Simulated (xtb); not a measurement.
**GFN0-xTB run of CH6S2SeSi (SMILES C[Se][SiH](S)S)**

Aim: the vertical singlet–triplet gap of CH6S2SeSi at GFN0-xTB, from 2 runs. 

The results are computed with xtb 6.7.1.

17 further runs of the same task are left out: 17 set aside as unsound or not needed.

## 1. The system as given

CH6S2SeSi: 11 atoms, total charge 0, spin state singlet. SMILES: `C[Se][SiH](S)S`. Geometry: a GFN2-xTB relaxation, a rough one for these elements and not checked as a minimum. This is one conformer, not always the lowest.

Bond lengths: C1–Se2 1.957 Å, Se2–Si3 2.259 Å, Si3–S4 2.169 Å, Si3–S5 2.155 Å, C1–H6 1.086 Å, C1–H7 1.087 Å, C1–H8 1.086 Å, Si3–H9 1.463 Å, S4–H10 1.322 Å, S5–H11 1.325 Å. Some angles: C1–Se2–Si3 96.6°, Se2–Si3–S4 110.0°, Se2–Si3–S5 108.5°, S4–Si3–S5 112.4°, Se2–C1–H6 107.1°, Se2–C1–H7 109.3°, Se2–C1–H8 109.5°, Se2–Si3–H9 113.1°, S4–Si3–H9 105.8°, S5–Si3–H9 107.1°.

## 2. Energy and gradient at GFN0-xTB

mol.xyz reads:

```xyz
11

C     -1.62716     0.80271     1.34892
Se     0.15888     1.53121     1.01996
Si     0.70584     0.12702    -0.66342
S     -0.05517    -1.86079    -0.24780
S      2.84652     0.15183    -0.90735
H     -2.03524     1.33030     2.20595
H     -1.54718    -0.25874     1.56801
H     -2.25276     0.96789     0.47687
H      0.12132     0.51597    -1.94743
H      0.79892    -2.52252    -1.01032
H      2.88605    -0.78487    -1.84339
```

The run is started by

```bash
xtb mol.xyz --grad --gfn0 > run.log 2> xtb.err
```

The log of the run:

```text
* xtb version 6.7.1
[...]
[WARNING] Please study the warnings concerning your input carefully
-1- prog_main_parseArguments: The use of '--gfn0' is discouraged, please use '--gfn 0' next time
########################################################################
[...]
          :  # basis functions                  56          :
[...]
          :  # electrons                        32          :
[...]
 Zeroth order Hamiltonian       ...        0 min,  0.001 sec ( 10.300%)
[...]
         ::                     SUMMARY                     ::
         :::::::::::::::::::::::::::::::::::::::::::::::::::::
         :: total energy             -17.111854296771 Eh    ::
         :: gradient norm              0.039908320033 Eh/a0 ::
         :: HOMO-LUMO gap              4.019227637812 eV    ::
         ::.................................................::
         :: H0 energy                -17.180365783324 Eh    ::
         :: repulsion energy           0.128223472310 Eh    ::
         :: electrostat energy        -0.055766578924 Eh    ::
         :: -> Gsolv                   0.000000000000 Eh    ::
         ::    -> Gsasa                0.000000000000 Eh    ::
         ::    -> Gshift               0.000000000000 Eh    ::
         :: dispersion energy         -0.003945406833 Eh    ::
         :: short-range corr.          0.000000000000 Eh    ::
         :: add. restraining           0.000000000000 Eh    ::
         :: total charge              -0.000000000000 e     ::
         :::::::::::::::::::::::::::::::::::::::::::::::::::::
[...]
        16        2.0000           -0.4063272             -11.0567 (HOMO)
        17                         -0.2586233              -7.0375 (LUMO)
[...]
     #   Z          covCN         q      C6AA      α(0)
     1   6 C        3.742    -0.264    28.996     7.774
     2  34 Se       1.847    -0.297   237.602    26.932
     3  14 Si       3.542     0.486   139.576    21.975
     4  16 S        1.798    -0.189   146.424    20.403
     5  16 S        1.800    -0.168   145.502    20.338
     6   1 H        0.925     0.136     1.489     1.908
     7   1 H        0.925     0.124     1.578     1.964
     8   1 H        0.925     0.117     1.634     1.999
     9   1 H        0.918    -0.083     4.993     3.495
    10   1 H        0.923     0.072     2.068     2.249
    11   1 H        0.923     0.066     2.131     2.283
[...]
          | TOTAL ENERGY              -17.111854296771 Eh   |
          | GRADIENT NORM               0.039908320033 Eh/α |
          | HOMO-LUMO GAP               4.019227637812 eV   |
           -------------------------------------------------
[...]
```

Standard error:

```text
normal termination of xtb
```

It took 0.052 s on 1 thread of Intel Xeon Platinum 8259CL at 2.50GHz (Skylake/Cascade Lake), shared host.

## 3. The triplet, same level

struc.tmol reads:

```
$coord
     -3.074886760946      1.516902057498      2.549089364030  c
      0.300239686681      2.893567539288      1.927445058073  se
      1.333844287806      0.240033012350     -1.253682105599  si
     -0.104256190296     -3.516383475442     -0.468274133682  s
      5.379143208270      0.286917117502     -1.714642999179  s
     -3.846046197883      2.513902663590      4.168641344618  h
     -2.923746465498     -0.488947737486      2.963109460674  h
     -4.257099424512      1.829047018764      0.901153697050  h
      0.229261573440      0.975041988523     -3.680109346880  h
      1.509739995486     -4.766871943891     -1.909228098232  h
      5.453844081976     -1.483189343435     -3.483502240874  h
$end
```

The run is started by

```bash
xtb struc.tmol -u 2 --gfn 0 --grad | tee xtb.out
```

The log of the run:

```text
* xtb version 6.7.1
[...]
          :  # basis functions                  56          :
[...]
          :  # electrons                        32          :
[...]
 Zeroth order Hamiltonian       ...        0 min,  0.001 sec (  9.133%)
[...]
         ::                     SUMMARY                     ::
         :::::::::::::::::::::::::::::::::::::::::::::::::::::
         :: total energy             -16.964161023767 Eh    ::
         :: gradient norm              0.080684989930 Eh/a0 ::
         :: HOMO-LUMO gap              0.650119394711 eV    ::
         ::.................................................::
         :: H0 energy                -17.032672510317 Eh    ::
         :: repulsion energy           0.128223472306 Eh    ::
         :: electrostat energy        -0.055766578924 Eh    ::
         :: -> Gsolv                   0.000000000000 Eh    ::
         ::    -> Gsasa                0.000000000000 Eh    ::
         ::    -> Gshift               0.000000000000 Eh    ::
         :: dispersion energy         -0.003945406833 Eh    ::
         :: short-range corr.          0.000000000000 Eh    ::
         :: add. restraining           0.000000000000 Eh    ::
         :: total charge              -0.000000000000 e     ::
         :::::::::::::::::::::::::::::::::::::::::::::::::::::
[...]
        17        1.0000           -0.2586233              -7.0375 (HOMO)
        18        0.0000           -0.2347319              -6.3874 (LUMO)
[...]
     #   Z          covCN         q      C6AA      α(0)
     1   6 c        3.742    -0.264    28.996     7.774
     2  34 se       1.847    -0.297   237.602    26.932
     3  14 si       3.542     0.486   139.576    21.975
     4  16 s        1.798    -0.189   146.424    20.403
     5  16 s        1.800    -0.168   145.502    20.338
     6   1 h        0.925     0.136     1.489     1.908
     7   1 h        0.925     0.124     1.578     1.964
     8   1 h        0.925     0.117     1.634     1.999
     9   1 h        0.918    -0.083     4.993     3.495
    10   1 h        0.923     0.072     2.068     2.249
    11   1 h        0.923     0.066     2.131     2.283
[...]
          | TOTAL ENERGY              -16.964161023767 Eh   |
          | GRADIENT NORM               0.080684989930 Eh/α |
          | HOMO-LUMO GAP               0.650119394711 eV   |
           -------------------------------------------------
[...]
```

Standard error:

```text
normal termination of xtb
```

Wall time 0.051 s (1 thread of Intel Xeon Platinum 8259CL at 2.50GHz (Skylake/Cascade Lake), shared host).

## 4. What came out

At GFN0-xTB:

```
                                        quantity          value
                           singlet: total energy   -17.11185 Eh
                          singlet: dipole moment         3.33 D
                            singlet: HOMO energy      -11.06 eV
                            singlet: LUMO energy       -7.04 eV
                          singlet: HOMO–LUMO gap        4.02 eV
                      singlet: dispersion energy  -10.36 kJ/mol
               singlet: largest force on an atom     1.585 eV/Å
         singlet: mean polarisability (D4 model)    111.3 bohr³
                           triplet: total energy   -16.96416 Eh
                          triplet: dipole moment         1.18 D
            triplet: HOMO energy (partly filled)       -7.04 eV
                            triplet: LUMO energy       -6.39 eV
                      triplet: dispersion energy  -10.36 kJ/mol
               triplet: largest force on an atom     2.930 eV/Å
         triplet: mean polarisability (D4 model)    111.3 bohr³
vertical energy of the triplet above the singlet       4.019 eV
```

In words: The method runs without spin polarisation, so open shells lack the exchange term that lowers high spin: such gaps come out too high and can have the wrong sign. The largest force (singlet) is 1.58 eV/Å: the shape isn't a stationary point for this species at this level. At this shape the triplet lies 4.02 eV (388 kJ/mol) above the singlet.
